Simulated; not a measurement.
# Gd2Sn2O7: the cost of one run

Method: DFT PBE+U (U_eff = 6 eV on Gd 4f), scalar-relativistic, plane waves, PAW.

## (1) Starting point

It takes space group Fd-3m (No. 227, cubic). Conventional cell: a = 10.586 Å, b = 10.586 Å, c = 10.586 Å, α = 90.00°, β = 90.00°, γ = 90.00°. Gd (site symmetry -3m) has 8 O at 2.29 to 2.55 Å as nearest neighbours. Sn (site symmetry -3m) has 6 O at 2.08 Å as nearest neighbours. O (site symmetry -43m) is surrounded by 4 Gd at 2.29 Å. Around O (site symmetry 2mm) lie 2 Sn at 2.08 Å and 2 Gd at 2.55 Å.

Coordinates:

```xyz
22
Lattice="0.0000 5.2931 5.2931 5.2933 0.0000 5.2931 5.2933 5.2931 0.0000" Properties=species:S:1:pos:R:3 pbc="T T T"
Gd    6.6166    6.6164    6.6164
Gd    6.6166    3.9698    3.9698
Gd    3.9700    3.9698    6.6164
Gd    3.9700    6.6164    3.9698
Sn    1.3233    1.3233    1.3233
Sn    1.3233    3.9698    3.9698
Sn    3.9700    3.9698    1.3233
Sn    3.9700    1.3233    3.9698
O     5.2933    5.2931    5.2931
O     7.9400    7.9397    7.9397
O     5.2933    5.2931    8.3450
O     2.6467    2.6466    0.4054
O     5.2933    2.2412    5.2931
O     8.3455    5.2931    5.2931
O     2.2412    5.2931    5.2931
O     5.2933    8.3450    5.2931
O     5.2933    5.2931    2.2412
O     0.4055    2.6466    2.6466
O     4.8878    2.6466    2.6466
O     2.6467    2.6466    4.8877
O     2.6467    4.8877    2.6466
O     2.6467    0.4054    2.6466
```

This cell comes from an earlier session at PBE+U (U_eff = 6 eV on Gd 4f): 13.482 Å³/atom at 0.00 GPa, on a 4×4×4 mesh. The large moments point both ways and cancel.

## (2) Field gradients and densities at the nuclei

The input, input.yaml:

```yaml
crystal:
  lattice:
    - [0.0, 5.2931063087, 5.2931063087]
    - [5.2933091171, -2.5e-09, 5.2931063112]
    - [5.2933091171, 5.2931063112, -2.5e-09]
  atoms:
    - { symbol: Gd, position: [0.625, 0.625, 0.625], spin: 7.54 }
    - { symbol: Gd, position: [0.125, 0.625, 0.625], spin: 7.54 }
    - { symbol: Gd, position: [0.625, 0.625, 0.125], spin: -7.54 }
    - { symbol: Gd, position: [0.625, 0.125, 0.625], spin: -7.54 }
    - { symbol: Sn, position: [0.125, 0.125, 0.125] }
    - { symbol: Sn, position: [0.625, 0.125, 0.125] }
    - { symbol: Sn, position: [0.125, 0.125, 0.625] }
    - { symbol: Sn, position: [0.125, 0.625, 0.125] }
    - { symbol: O, position: [0.5000000003, 0.4999999997, 0.4999999997] }
    - { symbol: O, position: [0.7499999997, 0.7500000003, 0.7500000003] }
    - { symbol: O, position: [0.7882915334, 0.7882915334, 0.2117084664] }
    - { symbol: O, position: [0.0382915332, 0.0382915336, 0.4617084666] }
    - { symbol: O, position: [0.2117084668, 0.7882915334, 0.2117084664] }
    - { symbol: O, position: [0.2116971617, 0.7883028383, 0.7883028383] }
    - { symbol: O, position: [0.788302837, 0.211697163, 0.211697163] }
    - { symbol: O, position: [0.7882915334, 0.2117084664, 0.7882915334] }
    - { symbol: O, position: [0.2117084668, 0.2117084664, 0.7882915334] }
    - { symbol: O, position: [0.461697163, 0.038302837, 0.038302837] }
    - { symbol: O, position: [0.0383028383, 0.4616971617, 0.4616971617] }
    - { symbol: O, position: [0.4617084666, 0.4617084666, 0.0382915336] }
    - { symbol: O, position: [0.4617084666, 0.0382915336, 0.4617084666] }
    - { symbol: O, position: [0.0382915332, 0.4617084666, 0.0382915336] }
basis:
  ecutwfc: 420
  ecutrho_ratio: 4
kpoints:
  mp_grid: { grid: [4, 4, 4] }
hamiltonian:
  xc: pbe
  hubbard: { sites: [{ species: Gd, l: f, u_eff: 6.0 }] }
scf:
  occupations: { method: gaussian, width: 0.05 }
  lower_state_search: "off"
output:
  forces: true
  stress: true
  eigenvalues: true
  populations: true
  hubbard: { sites: [{ species: Gd, l: f }] }
  efg:
    contact_densities: true
    quadrupole_moments_barn: { O: -0.02558, Gd: 1.27, Sn: -0.132 }
magnetization:
  spin_polarized: true
checkpoint:
  read: start.run
  write: ck
  compress: false
  write_wavefunctions: false
  write_every: 100000
```

The run starts from a saved state of the same cell, the folder start.run.

The run is started by

```
$ dft run input.yaml --threads 8 --pin off --max-ram 22528MiB --backend cpu --events-out ev --progress --plain --runs-dir out
```

What time and memory should one allow on 8 threads of Intel Xeon at 2.70GHz, shared host?

About 29 s, with a peak of 3.1 GiB.
